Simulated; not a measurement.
# WAu (F-43m): density of states with r2SCAN+U

Aim: the density of states of WAu with r2SCAN+U.

Everything below comes from runs of the program. Logs are shortened: lines on timing, memory, paths and dates and some standing lists are left out, and cuts for length are marked.

## (1) The structure

The structure is cubic, space group F-43m (No. 216). Conventional cell: a = 5.818 Å, b = 5.818 Å, c = 5.818 Å, α = 90.00°, β = 90.00°, γ = 90.00°. W (site symmetry -43m) is surrounded by 4 Au at 2.52 Å. Au (site symmetry -43m) is surrounded by 4 W at 2.52 Å.

The cell was built by a generator and needn't be a form met in nature.

## (2) Density of states, r2SCAN+U

input.yaml reads:

```yaml
crystal:
  lattice:
    - [0.0, 2.90921, 2.90921]
    - [2.90921, 0.0, 2.90921]
    - [2.90921, 2.90921, 0.0]
  atoms:
    - { symbol: W, position: [0.0, 0.0, 0.0] }
    - { symbol: Au, position: [0.75, 0.75, 0.75] }
hamiltonian:
  xc: r2scan
  pseudopotentials: { kind: paw }
  hubbard:
    sites: [{ species: Au, l: d, u_eff: 8.0 }, { species: W, l: d, u_eff: 8.0 }]
kpoints:
  mp_grid: { grid: [8, 8, 8] }
scf:
  occupations: { method: fermi_dirac, width: 0.05 }
  n_extra_bands: 6
output:
  forces: true
  stress: true
  eigenvalues: true
  dos: { projected: false, de: 0.05, nscf_kmesh: { grid: [12, 12, 12] } }
  write_density: true
  write_potential: true
  elf: true
  volumetric_format: npy
```

Potentials or basis: built-in PAW.

Command:

```
$ dft run input.yaml --threads 2 --pin off --max-ram 5632MiB --backend cpu --events-out ev --progress --plain --runs-dir out
```

Output:

```text
Warning: RAYON_NUM_THREADS=2 ignored (pool sized by the plan → 2); use --threads N
W: projections on atomic orbitals take those of the free atom [Kr 4d10 4f14] 5s2 5p6 5d4 6s2, of charge +0.00 (hamiltonian.pseudopotentials.projection_atoms); the dataset's partial waves leave at most 6.5e-5 of an orbital's norm unspanned inside its sphere
Au: projections on atomic orbitals take those of the free atom [Kr 4d10 4f14] 5s2 5p6 5d10 6s1, of charge +0.00 (hamiltonian.pseudopotentials.projection_atoms); the dataset's partial waves leave at most 9.9e-5 of an orbital's norm unspanned inside its sphere
scf.n_extra_bands = 6 over 17 filled bands (N_el = 33.0): the run solves 23 bands
Engine: dft, aarch64-unknown-linux-gnu
Pseudopotentials: kind: paw
Pseudopotential: W, paw, valence charge 14, recommended cutoff 500 eV (meta_gga), W.paw
Pseudopotential: Au, paw, valence charge 19, recommended cutoff 500 eV (meta_gga), Au.paw
Functional definition: r2SCAN
  parameter k0 = 0.174
  parameter k1 = 0.065
  parameter a1 = 4.9479
  exchange = r2scan_x(k0 = k0, k1 = k1, a1 = a1)
  correlation = r2scan_c
Crystal: 2 atoms, lattice volume = 49.244 Å³
Basis set: ecut = 500 eV, 1243 PW (Γ), exchange–correlation on 128×128×128 points (64 copies of the dense FFT grid, shifted against one another)
Bands: 23, of which v1, the nominal top of the filled ones, is band 17 counted from 1 (16 counted from 0)
Symmetry: 24 space group operations
Space group: F-43m (ITA 216), of the structure as read, at distance tolerance 3.7e-5 Å
k-points: 29 of 512 (time reversal used)
Non-local potential: W, projectors of the file, l = 0: 3, l = 1: 2, l = 2: 2, l = 3: 1
Non-local potential: Au, projectors of the file, l = 0: 3, l = 1: 2, l = 2: 2, l = 3: 1
PAW form: soft (Blöchl's): semilocal exchange-correlation on the pseudo side does not see the compensation charge
PAW frozen core: W, regenerated for the run's functional (the file was generated under x = pbe(κ = 0.804, μ = 0.2195149727645171), c = pbe(β = 0.06672455060314922))
PAW frozen core: Au, regenerated for the run's functional (the file was generated under x = pbe(κ = 0.804, μ = 0.2195149727645171), c = pbe(β = 0.06672455060314922))
PAW one-centre angular grid: W, 590 points (default); XC on 160 Gauss nodes
PAW one-centre angular grid: Au, 590 points (default); XC on 160 Gauss nodes
Initial density: superposition of atomic densities (chi_scale 0.1, normalization cell, long waves kept (reshape's long-wave potential 0.00 eV rms))
Initial wavefunctions: pseudopotential atomic-orbital guess
Functional: x = r2scan, c = r2scan; τ floored in thin density (d = 2e-4 eV/Å³)
SCF iter   1: F=—  HF=-23544.335454 eV  |F-HF|=—  |Δ(HF+E_count)|=         —  Δρ=5.63e-2  dr2=1.38e0  dr2_τ=2.60e-2  ethr=3.10e-3  ⟨swp⟩=5.9  Hψ=2880  notcnv=0
[...]
SCF 1 converged in 15 iterations: F = -23544.586927 eV  dr2 = 8.44e-10
[...]
Initial density: handed on by an earlier stage of this run
Initial wavefunctions: those handed on with the density
iter 1 solved again at ethr=3.05e-4 eV; its pass at ethr=3.10e-3 eV (dr2=1.01e-1 eV) is discarded
SCF iter   1: F=—  HF=-23548.178180 eV  |F-HF|=—  |Δ(HF+E_count)|=         —  Δρ=1.43e-2  dr2=9.86e-2  dr2_τ=1.55e-2  ethr=3.05e-4  ⟨swp⟩=1.0  Hψ=3469  notcnv=0
preconditioner: auto → LDOS  [metal: Δε(μ)=0.083 eV  Ē_g=11.715 eV  σ=0.050 eV  W_gap=0.38  n_scr=14 (ndim 8)  ℏωp=21.8 eV  f_vac=0.023  D(μ)=1.65/eV (n_scr^D=14)  β→1.0]
SCF iter   2: F=—  HF=-23548.151968 eV  |F-HF|=—  |Δ(HF+E_count)|=   2.62e-2  Δρ=5.00e-3  dr2=1.24e-2  dr2_τ=5.40e-3  ethr=2.99e-4  ⟨swp⟩=2.0  Hψ=1334  notcnv=0
SCF iter   3: F=—  HF=-23548.152598 eV  |F-HF|=—  |Δ(HF+E_count)|=   6.30e-4  Δρ=1.51e-3  dr2=1.41e-3  dr2_τ=1.23e-4  ethr=3.76e-5  ⟨swp⟩=2.0  Hψ=1467  notcnv=0  defer=29
SCF iter   4: F=—  HF=-23548.152764 eV  |F-HF|=—  |Δ(HF+E_count)|=   1.66e-4  Δρ=3.68e-4  dr2=6.61e-5  dr2_τ=1.21e-5  ethr=4.27e-6  ⟨swp⟩=2.0  Hψ=734  notcnv=0  defer=29
SCF iter   5: F=—  HF=-23548.152796 eV  |F-HF|=—  |Δ(HF+E_count)|=   3.24e-5  Δρ=1.06e-4  dr2=7.94e-6  dr2_τ=4.03e-7  ethr=2.00e-7  ⟨swp⟩=2.8  Hψ=1092  notcnv=0  defer=29
SCF iter   6: F=—  HF=-23548.152798 eV  |F-HF|=—  |Δ(HF+E_count)|=   1.73e-6  Δρ=3.68e-5  dr2=7.19e-7  dr2_τ=6.07e-8  ethr=2.40e-8  ⟨swp⟩=2.0  Hψ=868  notcnv=0  defer=29
SCF iter   7: F=-23548.152798 eV  HF=-23548.152798 eV  |F-HF|=6.43e-9  |Δ(HF+E_count)|=   1.19e-7  Δρ=9.77e-6  dr2=7.61e-8  dr2_τ=4.63e-9  ethr=3.03e-10  ⟨swp⟩=12.7  Hψ=4590  notcnv=0
SCF 2 converged in 7 iterations: F = -23548.152798 eV  dr2 = 7.61e-8
The result is that of the SCF that stage 1 started: 3.6 eV lower in free energy than the state whose close was followed first; 15 iterations were spent on what was left
NSCF: frozen V_eff on 72 k-points
SCF converged after 7 iterations
Free energy (F): -23548.152798 eV
Harris-Foulkes:  -23548.152798 eV  (|F-HF|=6.43e-9)
Internal energy: -23548.138302 eV  (E = F + TS)
E sigma→0 (E₀):  -23548.145550 eV
Entropy (-TS):   -0.014496 eV (-7.248 meV/atom)
Fermi energy:    13.440807 eV
--- Per-component energies (eV) ---
  E_band       = -633.079513
  E_kinetic    = 1063.832673
  E_local      = -3743.944953  (includes V_loc(G=0)·N_el)
  E_nonlocal   = 80.685838
  E_hartree    = 1529.271940
  E_xc         = -466.153830
  E_vxc        = -565.007662  (∫ρ·V_xc dr)
  E_hubbard    = 3.858354  (on-site DFT+U / exact-exchange correction)
  E_vhub       = -49.281553  (the Hubbard potential's part of the band-sum identity)
  E_paw        = -18326.923916  (= ΣΔE_a)
  E_vpaw       = -512.355747  (= ΣTr[D̂ρ^β])
  E_aug_tail   = 0.000746  (compensation charges beyond the density's cutoff)
  E_vtau       = 34.435271  (kinetic-family band-sum trace: ∫τ·v_τ [+ j·A + Jᵃ·Aᵃ] dr)
  E_ewald      = -3688.000882
  E_core_change = -0.764273  (= ΣΔE_core)
  E_smearing   = -0.014496  (= −TS)
  E_closure    = 0.000000  (closes the sum)
  Σ components = -23548.152798   (vs F -23548.152798, Δ=0.00e0)
--- Forces (eV/Å), atoms counted from 1 ---
  atom   1  W     -0.00000000     0.00000000    -0.00000000
  atom   2  Au    -0.00000000    -0.00000000    -0.00000000
  max |Σ_I F_I| component: 3.43e-16 eV/Å
--- Stress (GPa, compression-positive) ---
       29.134536       0.000000       0.000000
       -0.000000      29.134536      -0.000000
        0.000000      -0.000000      29.134536
  P = ⅓ Tr σ = 29.1345 GPa (291.345 kbar)
--- Band table (eV; the first three rows and the last of 29) ---
  k-point 0: bands = ["-94.3086", "-62.9863", "-45.2330", "-45.2330", "-45.2330", "-26.6363", "-26.6363", "-26.6363", "4.0314", "4.0314", "4.7460", "4.7460", "4.7460", "5.4102", "10.8367", "10.8367", "15.4042", "15.4042", "15.4042", "21.8553", "24.6356", "24.6356", "24.6356"]
  k-point 1: bands = ["-94.3054", "-62.9883", "-45.2353", "-45.2346", "-45.2346", "-26.6348", "-26.6348", "-26.6345", "4.0521", "4.0521", "4.6569", "4.7814", "4.7814", "5.7157", "10.6447", "10.6447", "15.0210", "15.5819", "15.5819", "21.8749", "22.6550", "24.1668", "24.1668"]
  k-point 2: bands = ["-94.2975", "-62.9929", "-45.2412", "-45.2386", "-45.2386", "-26.6311", "-26.6311", "-26.6297", "4.1217", "4.1217", "4.4889", "4.8558", "4.8558", "6.5600", "10.1876", "10.1876", "14.0217", "16.0345", "16.0345", "19.5263", "22.4147", "22.8796", "22.8796"]
  k-point 28: bands = ["-94.2762", "-63.0080", "-45.2586", "-45.2508", "-45.2498", "-26.6250", "-26.6247", "-26.6140", "4.0782", "4.4408", "4.5206", "4.8760", "4.9848", "8.5128", "8.8353", "10.1586", "13.7468", "15.3592", "16.8219", "17.0019", "17.8015", "17.8579", "25.7567"]
Occupation matrices written to <dir>
```

Wall time 32 s (2 threads of Arm Neoverse V1, shared host); peak memory 0.53 GiB.

What came out:

| Item | Value |
| --- | --- |
| Free energy | -23548.1528 eV |
| Pressure | 29.1 GPa |
| Band gap on the k mesh | none (metal or under the smearing width) |
| Density of states at the Fermi level | 1.02 states/eV per cell |

Levels at points of the mesh, in eV from the Fermi level:
```
             k point  band 13  band 14  band 15  band 16  band 17  band 18  band 19  band 20
  (0.00, 0.00, 0.00)    -8.69    -8.03    -2.60    -2.60     1.96     1.96     1.96     8.41
 (0.00, 0.00, -0.50)    -8.50    -4.64    -3.90    -3.90    -2.10     3.35     3.35     3.91
(0.00, -0.50, -0.50)    -8.42    -5.75    -4.09    -3.45     1.25     2.98     2.99     2.99
```

States per cell in windows of 1 eV (zero at the Fermi level; states under -8 eV left out):
```tsv
from (eV)	total
-8.0	0.17
-7.0	0.39
-6.0	1.12
-5.0	1.99
-4.0	2.26
-3.0	0.07
-2.0	0.21
-1.0	0.81
0.0	0.79
1.0	0.28
2.0	2.62
3.0	2.42
4.0	1.53
5.0	1.15
6.0	0.89
7.0	0.68
```

Eigenvalues of the final occupation matrices:
| site | spin | trace | eigenvalues |
| --- | --- | --- | --- |
| site 1 | 1 | 2.26 | 0.11 0.11 0.11 0.97 0.97 |
| site 2 | 1 | 4.86 | 0.96 0.96 0.96 0.98 0.98 |

Caveat: the pressure on the cell as given is tens of GPa; U without spin polarisation on a metal has little footing; the PAW data sets come from PBE, with cores solved anew for the run's functional, which leaves a small shift of forces and pressure; the U is typed as a test and isn't derived for this compound; the density of states is complete only up to the lowest level of the last band computed. The run has no spin-orbit coupling, so splittings on Au, W are missing.
